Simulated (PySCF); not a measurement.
# Ge(OEt)2H2: NMR shifts, electronic excitations, spin-spin couplings and core binding energies at several levels of theory, part 2 of 3

PySCF 2.14.0. Atoms count from 0.

## 4. TDDFT and polarisability: CAM-B3LYP/def2-SVPD

The job: settings as JSON, then the geometry in Å.

```
{"job": {"kind": "uv", "xc": "CAM-B3LYP", "basis": "def2-SVPD", "ip": false, "nstates": 15}, "charge": 0, "multiplicity": 1}
Ge    -1.629529    -0.464564    -0.951701
O     -1.846854     0.684953     0.378969
C     -1.654099     0.301189     1.719438
C     -0.199810     0.350750     2.142608
H     -2.246749     0.993391     2.342204
H     -2.063552    -0.713374     1.903485
H     -0.102946     0.141815     3.219454
H      0.403965    -0.385545     1.590031
H      0.218944     1.350224     1.948662
O      0.096707    -0.827390    -1.161227
C      1.001263     0.196004    -1.511434
C      2.413402    -0.320453    -1.361435
H      0.826340     0.523060    -2.555807
H      0.855092     1.087358    -0.870947
H      3.146549     0.450630    -1.643437
H      2.602543    -0.620510    -0.320061
H      2.568627    -1.201392    -2.002171
H     -2.184546     0.262324    -2.183848
H     -2.268109    -1.815010    -0.598193
```

Method: TDDFT CAM-B3LYP/def2-SVPD, vertical, gas phase, core orbitals frozen in the response.

The log of the run:

```text
coarse grid: 68160 points
cycle   1  E = -2386.4491063668  dE =  3.720e-02  |g| = 1.008e+00  |ddm| = 6.488e+00
cycle   2  E = -2386.2769927662  dE =  1.721e-01  |g| = 1.428e+00  |ddm| = 4.189e+00
cycle   3  E = -2386.6300999360  dE = -3.531e-01  |g| = 9.162e-02  |ddm| = 2.117e+00
cycle   4  E = -2386.6314627594  dE = -1.363e-03  |g| = 4.320e-02  |ddm| = 1.858e-01
cycle   5  E = -2386.6317727966  dE = -3.100e-04  |g| = 5.333e-03  |ddm| = 7.206e-02
cycle   6  E = -2386.6317769459  dE = -4.149e-06  |g| = 2.023e-03  |ddm| = 1.586e-02
final grid: 144752 points
cycle   7  E = -2386.6317426009  dE =  2.131e-07  |g| = 2.473e-03  |ddm| = 9.200e-03
cycle   8  E = -2386.6317415243  dE =  1.077e-06  |g| = 3.491e-03  |ddm| = 7.757e-03
cycle   9  E = -2386.6317436959  dE = -2.172e-06  |g| = 2.974e-04  |ddm| = 4.446e-03
cycle  10  E = -2386.6317437122  dE = -1.630e-08  |g| = 1.786e-05  |ddm| = 4.476e-04
cycle  11  E = -2386.6317437124  dE = -1.855e-10  |g| = 1.192e-05  |ddm| = 8.064e-05
converged SCF energy = -2386.6317437124

Static polarisability (au): isotropic 87.194, principal 77.011 89.623 94.948

Singlet excitations
state   eV       nm        f      main configurations
  1   7.3774    168.1   0.00487   H->L+1 0.46, H->L+2 0.24, H->L+3 0.10
  2   7.4569    166.3   0.01232   H-1->L+1 0.40, H->L+1 0.23, H->L+2 0.09
  3   7.5906    163.3   0.01630   H-1->L+2 0.23, H->L+2 0.22, H->L+1 0.17
  4   7.7438    160.1   0.01864   H->L 0.81
  5   7.8869    157.2   0.05159   H-1->L+1 0.22, H-1->L+2 0.20, H-2->L+1 0.18
  6   7.9219    156.5   0.02352   H-1->L 0.36, H-2->L+1 0.27, H-1->L+2 0.13
  7   8.0181    154.6   0.01406   H-2->L+2 0.37, H-1->L 0.25, H-2->L+3 0.13
  8   8.0882    153.3   0.01525   H-2->L+1 0.25, H-1->L 0.20, H-2->L+2 0.16
  9   8.1911    151.4   0.00060   H->L+3 0.59, H->L+2 0.16
 10   8.3856    147.9   0.03757   H-2->L 0.37, H->L+4 0.21
 11   8.4695    146.4   0.05822   H-1->L+3 0.26, H-1->L+4 0.20, H-2->L 0.15
 12   8.5973    144.2   0.01391   H->L+5 0.18, H->L+4 0.18, H-3->L+1 0.13
 13   8.6344    143.6   0.06126   H-3->L+1 0.29, H-2->L+3 0.09, H-2->L 0.08
 14   8.7452    141.8   0.07354   H-1->L+4 0.21, H->L+5 0.14, H-3->L+2 0.10
 15   8.8144    140.7   0.01947   H->L+5 0.23, H-1->L+4 0.11

Triplet excitations (Tamm-Dancoff, eV): 6.9915 7.0743 7.2389 7.4356
```

Wall time 1.8 min (1 thread of Arm Neoverse V2, shared host); peak memory 1.5 GiB.

The orbitals next to the gap, with their largest atomic shares:

| orbital | eV | atoms |
| --- | --- | --- |
| HOMO−3 | -10.43 | O9 23 %, O1 15 %, C10 12 % |
| HOMO−2 | -9.84 | O1 29 %, O9 22 %, Ge0 9 % |
| HOMO−1 | -9.46 | O1 47 %, O9 14 %, C2 10 % |
| HOMO | -9.24 | O9 47 %, O1 15 %, C10 12 % |
| LUMO | 1.22 | Ge0 42 %, H17 12 %, H18 12 % |
| LUMO+1 | 1.35 | Ge0 28 %, O9 12 %, O1 11 % |
| LUMO+2 | 1.41 | Ge0 20 %, C3 10 %, O1 9 % |

With each of the 15 states as a Gaussian band of 0.4 eV half-width at 1/e, the curve within the window shown has maxima at 145 nm (ε 9,800) L/(mol cm). Beyond the last state computed it falls off for lack of states. The curve at chosen wavelengths:

nm, ε (L/mol/cm) and a bar:
```
      136       2645 ########
      138       4771 ##############
      140       7110 ######################
      142       8967 ###########################
      143       9533 #############################
      145       9831 ##############################
      147       9234 ############################
      149       8253 #########################
      151       7364 ######################
      153       6772 #####################
      154       6571 ####################
      156       6237 ###################
      158       5829 ##################
      160       5243 ################
      162       4497 ##############
      164       3674 ###########
      165       3264 ##########
      167       2493 #######
      169       1827 #####
      171       1284 ####
      173        865 ##
      175        558 #
      176        440 #
      178        265 #
      180        152 
      182         84
```

Leading natural transition orbitals of singlet state 14: the hole lies on O9 37 %; O1 22 %; C10, C11 about 8 % each; the particle on H12, H13, H14 about 14 % each; H15, H16 about 11 % each.

Leading natural transition orbitals of singlet state 1: the hole lies on O9 61 %; H12 10 %; H13 8 %; the particle on H17, H18 about 17 % each; O9 17 %; Ge0 13 %.

Ground-state properties from the same run:

| property | computed |
| --- | --- |
| dipole moment (D) | 0.14 |
| polarisability (Å³) | 12.92 |
| HOMO–LUMO gap (eV) | 10.46 |
| −ε(HOMO) (eV) | 9.24 |

## 5. J couplings: PBE/pcSseg-1+pcJ-1

Settings changed since step 4:

```diff
@@ -1,2 +1,2 @@
-{"job": {"kind": "uv", "xc": "CAM-B3LYP", "basis": "def2-SVPD", "ip": false, "nstates": 15}, "charge": 0, "multiplicity": 1}
+{"job": {"kind": "j", "xc": "PBE", "basis": "pcJ-1"}, "charge": 0, "multiplicity": 1}
 Ge    -1.629529    -0.464564    -0.951701
```

Level: PBE/pcJ-1 Ge:pcSseg-1 indirect spin-spin coupling, non-relativistic, gas phase.

The log of the run:

```text
coarse grid: 68160 points
cycle   1  E = -2385.8939401934  dE = -1.207e-01  |g| = 1.599e+00  |ddm| = 3.485e+00
cycle   2  E = -2384.1598430491  dE =  1.734e+00  |g| = 3.325e+00  |ddm| = 4.536e+00
cycle   3  E = -2386.1536507662  dE = -1.994e+00  |g| = 6.134e-01  |ddm| = 4.123e+00
cycle   4  E = -2386.2184294596  dE = -6.478e-02  |g| = 1.996e-01  |ddm| = 5.620e-01
cycle   5  E = -2386.2237446580  dE = -5.315e-03  |g| = 5.918e-02  |ddm| = 1.895e-01
cycle   6  E = -2386.2245872113  dE = -8.426e-04  |g| = 1.814e-02  |ddm| = 6.447e-02
cycle   7  E = -2386.2246463350  dE = -5.912e-05  |g| = 6.010e-03  |ddm| = 1.458e-02
cycle   8  E = -2386.2246515928  dE = -5.258e-06  |g| = 3.341e-03  |ddm| = 6.574e-03
cycle   9  E = -2386.2246536637  dE = -2.071e-06  |g| = 4.733e-04  |ddm| = 2.851e-03
final grid: 144752 points
cycle  10  E = -2386.2246738789  dE = -3.486e-08  |g| = 8.441e-04  |ddm| = 2.276e-03
cycle  11  E = -2386.2246733148  dE =  5.641e-07  |g| = 1.953e-03  |ddm| = 2.032e-03
cycle  12  E = -2386.2246740074  dE = -6.926e-07  |g| = 2.414e-04  |ddm| = 1.471e-03
cycle  13  E = -2386.2246740198  dE = -1.239e-08  |g| = 3.947e-05  |ddm| = 2.094e-04
cycle  14  E = -2386.2246740200  dE = -2.501e-10  |g| = 1.110e-05  |ddm| = 3.630e-05
converged SCF energy = -2386.2246740200

Indirect spin-spin couplings (Hz)
  i      j    bonds     total        FC       PSO       DSO        SD
  1 O    2 C    1     26.469    27.033    -0.377    -0.187         -
  1 O    3 C    2     -1.183    -1.482     0.332    -0.033         -
  1 O    4 H    2    -13.906   -13.202    -0.618    -0.086         -
  1 O    5 H    2     -2.177    -1.522    -0.593    -0.061         -
  1 O    6 H    3     -7.802    -7.909    -0.060     0.167         -
  1 O    7 H    3     -1.433    -1.245    -0.092    -0.096         -
  1 O    8 H    3     -1.526    -1.331    -0.046    -0.149         -
  1 O   10 C    3     -0.150    -0.115    -0.036     0.001         -
  1 O   13 H    4     -0.234    -0.112     0.124    -0.245         -
  1 O   17 H    2    -20.612   -21.003     0.153     0.238         -
  1 O   18 H    2      0.480    -0.162     0.256     0.386         -
  2 C    3 C    1     32.471    32.965    -0.728     0.235         -
  2 C    4 H    1    137.647   136.580    -0.015     1.083         -
  2 C    5 H    1    126.901   125.653     0.062     1.186         -
  2 C    6 H    2      1.732     1.644     0.126    -0.038         -
  2 C    7 H    2     -5.041    -5.057    -0.022     0.037         -
  2 C    8 H    2     -5.486    -5.517     0.039    -0.008         -
  2 C    9 O    3      0.202     0.188    -0.001     0.014         -
  2 C   17 H    3      5.651     6.136     0.291    -0.776         -
  2 C   18 H    3      1.810     1.846    -0.039     0.003         -
  3 C    4 H    2     -0.685    -0.629     0.066    -0.123         -
  3 C    5 H    2      0.210     0.226     0.045    -0.061         -
  3 C    6 H    1    116.944   114.985     1.270     0.690         -
  3 C    7 H    1    123.435   121.575     1.034     0.827         -
  3 C    8 H    1    121.921   120.042     1.119     0.761         -
  3 C   13 H    6      0.153     0.072    -0.266     0.347         -
  3 C   17 H    4     -0.513    -0.184     0.225    -0.554         -
  3 C   18 H    4      0.234     0.332     0.081    -0.178         -
  4 H    5 H    2    -11.097   -11.533     1.855    -1.419         -
  4 H    6 H    3      2.374     2.301     0.245    -0.172         -
  4 H    7 H    3     14.983    14.894     2.573    -2.483         -
  4 H    8 H    3      4.762     4.667     0.402    -0.306         -
  4 H    9 O    4     -0.746    -0.809    -0.150     0.214         -
  4 H   12 H    6     -0.264    -0.007     0.908    -1.166         -
  4 H   17 H    4      0.830     1.662     1.046    -1.878         -
  4 H   18 H    4     -0.326    -0.092     0.900    -1.134         -
  5 H    6 H    3      1.487     1.319     0.330    -0.163         -
  5 H    7 H    3      6.099     5.808     0.104     0.186         -
  5 H    8 H    3     14.510    14.392     2.595    -2.477         -
  5 H   12 H    6     -0.493    -0.014     0.951    -1.431         -
  5 H   13 H    6     -0.180    -0.000     0.541    -0.722         -
  5 H   16 H    7     -0.160     0.010     0.496    -0.665         -
  5 H   17 H    4     -1.983     0.002     1.005    -2.990         -
  5 H   18 H    4      1.282     0.339    -1.337     2.280         -
  6 H    7 H    2    -12.654   -13.016     2.471    -2.108         -
  6 H    8 H    2    -13.015   -13.296     2.559    -2.278         -
  6 H   17 H    5     -0.414     0.485     1.070    -1.970         -
  7 H    8 H    2    -10.847   -11.286     2.263    -1.825         -
  7 H    9 O    5     -0.523    -0.469     0.294    -0.349         -
  7 H   10 C    6      0.200     0.104    -0.236     0.331         -
  7 H   13 H    7      0.392     0.006    -1.545     1.930         -
  7 H   15 H    8      0.346    -0.026    -1.978     2.350         -
  7 H   17 H    5     -1.557     0.139     0.766    -2.463         -
  7 H   18 H    5     -0.239     0.022    -0.241    -0.019         -
  8 H   10 C    6      0.247     0.209    -0.156     0.195         -
  8 H   13 H    7      0.381    -0.024    -1.874     2.278         -
  8 H   17 H    5     -0.838    -0.001     0.606    -1.444         -
  8 H   18 H    5     -0.711    -0.011     0.926    -1.626         -
  9 O   10 C    1     25.675    26.419    -0.554    -0.189         -
  9 O   11 C    2     -9.253    -9.416     0.203    -0.039         -
  9 O   12 H    2     -3.744    -3.073    -0.605    -0.066         -
  9 O   13 H    2     -2.708    -2.009    -0.615    -0.084         -
  9 O   14 H    3    -14.343   -14.364    -0.140     0.161         -
  9 O   15 H    3     -1.981    -1.781    -0.049    -0.152         -
  9 O   16 H    3     -1.969    -1.754    -0.061    -0.153         -
  9 O   17 H    2     -0.302    -0.867     0.179     0.387         -
  9 O   18 H    2    -20.375   -20.776     0.170     0.231         -
 10 C   11 C    1     35.388    35.923    -0.760     0.225         -
 10 C   12 H    1    130.264   129.060     0.041     1.163         -
 10 C   13 H    1    130.710   129.500    -0.014     1.225         -
 10 C   14 H    2      2.351     2.287     0.121    -0.057         -
 10 C   15 H    2     -5.615    -5.618     0.033    -0.030         -
 10 C   16 H    2     -5.723    -5.717     0.042    -0.048         -
 10 C   17 H    3      1.106     1.153    -0.003    -0.045         -
 10 C   18 H    3      5.037     5.524     0.296    -0.783         -
 11 C   12 H    2     -0.966    -0.925     0.080    -0.122         -
 11 C   13 H    2     -1.325    -1.295     0.052    -0.082         -
 11 C   14 H    1    118.435   116.519     1.271     0.645         -
 11 C   15 H    1    122.816   121.003     1.111     0.702         -
 11 C   16 H    1    123.044   121.250     1.110     0.684         -
 11 C   18 H    4      0.496     0.655     0.188    -0.348         -
 12 H   13 H    2     -8.582    -9.168     1.731    -1.145         -
 12 H   14 H    3      1.917     1.807     0.311    -0.201         -
 12 H   15 H    3     14.535    14.465     2.655    -2.585         -
 12 H   16 H    3      5.370     5.255     0.365    -0.249         -
 12 H   17 H    4      0.826     0.234    -0.845     1.436         -
 12 H   18 H    4     -2.233    -0.578     1.025    -2.680         -
 13 H   14 H    3      1.966     1.823     0.248    -0.104         -
 13 H   15 H    3      5.574     5.402     0.193    -0.021         -
 13 H   16 H    3     14.883    14.789     2.616    -2.522         -
 13 H   17 H    4     -0.189     0.099    -0.047    -0.241         -
 13 H   18 H    4     -2.406    -0.378     1.118    -3.146         -
 14 H   15 H    2    -12.487   -12.705     2.656    -2.438         -
 14 H   16 H    2    -12.550   -12.762     2.693    -2.481         -
 14 H   17 H    5      0.243     0.435     0.647    -0.840         -
 15 H   16 H    2    -11.437   -11.693     2.521    -2.265         -
 15 H   17 H    5     -0.530     0.108     0.876    -1.513         -
 15 H   18 H    5     -0.518    -0.054     0.433    -0.897         -
 16 H   17 H    5     -0.245     0.083     0.546    -0.874         -
 16 H   18 H    5     -0.404    -0.004     0.428    -0.828         -
 17 H   18 H    2     37.661    41.833     1.166    -5.338         -
```

Wall time 62 s (1 thread of Arm Neoverse V2, shared host); peak memory 1.6 GiB.

Couplings of 1 Hz or more, nine at most for each number of bonds, with means over like pairs (isotopes 13C, 1H, 17O):

| pair | bonds | J (Hz) | Fermi contact (Hz) |
| --- | --- | --- | --- |
| C2–H4 | 1 | 131.4 | 130.2 |
| C3–H6 | 1 | 121.1 | 119.2 |
| C2–C3 | 1 | 33.9 | 34.4 |
| O1–C2 | 1 | 26.1 | 26.7 |
| H17–H18 | 2 | 37.7 | 41.8 |
| H6–H7 | 2 | -12.2 | -12.5 |
| O1–H17 | 2 | -10.2 | -10.7 |
| H4–H5 | 2 | -9.8 | -10.4 |
| O1–H4 | 2 | -5.6 | -5.0 |
| O1–C3 | 2 | -5.2 | -5.4 |
| C2–H6 | 2 | -3.0 | -3.0 |
| H4–H6 | 3 | 7.4 | 7.2 |
| O1–H6 | 3 | -4.8 | -4.7 |
| C2–H17 | 3 | 3.4 | 3.7 |

The spin-dipole term was not solved, so all couplings lack that part.

The response was solved for the nuclei of C, H alone, so couplings that need other nuclei can be missing.

Quadrupole couplings from the field gradients of the same density:

| atom | isotope | eQq/h (MHz) | η |
| --- | --- | --- | --- |
| Ge0 | 73Ge | 55.5 | 0.71 |
| O1 | 17O | -9.830 | 0.55 |
| O9 | 17O | -9.678 | 0.65 |

[end of part 2 of 3]
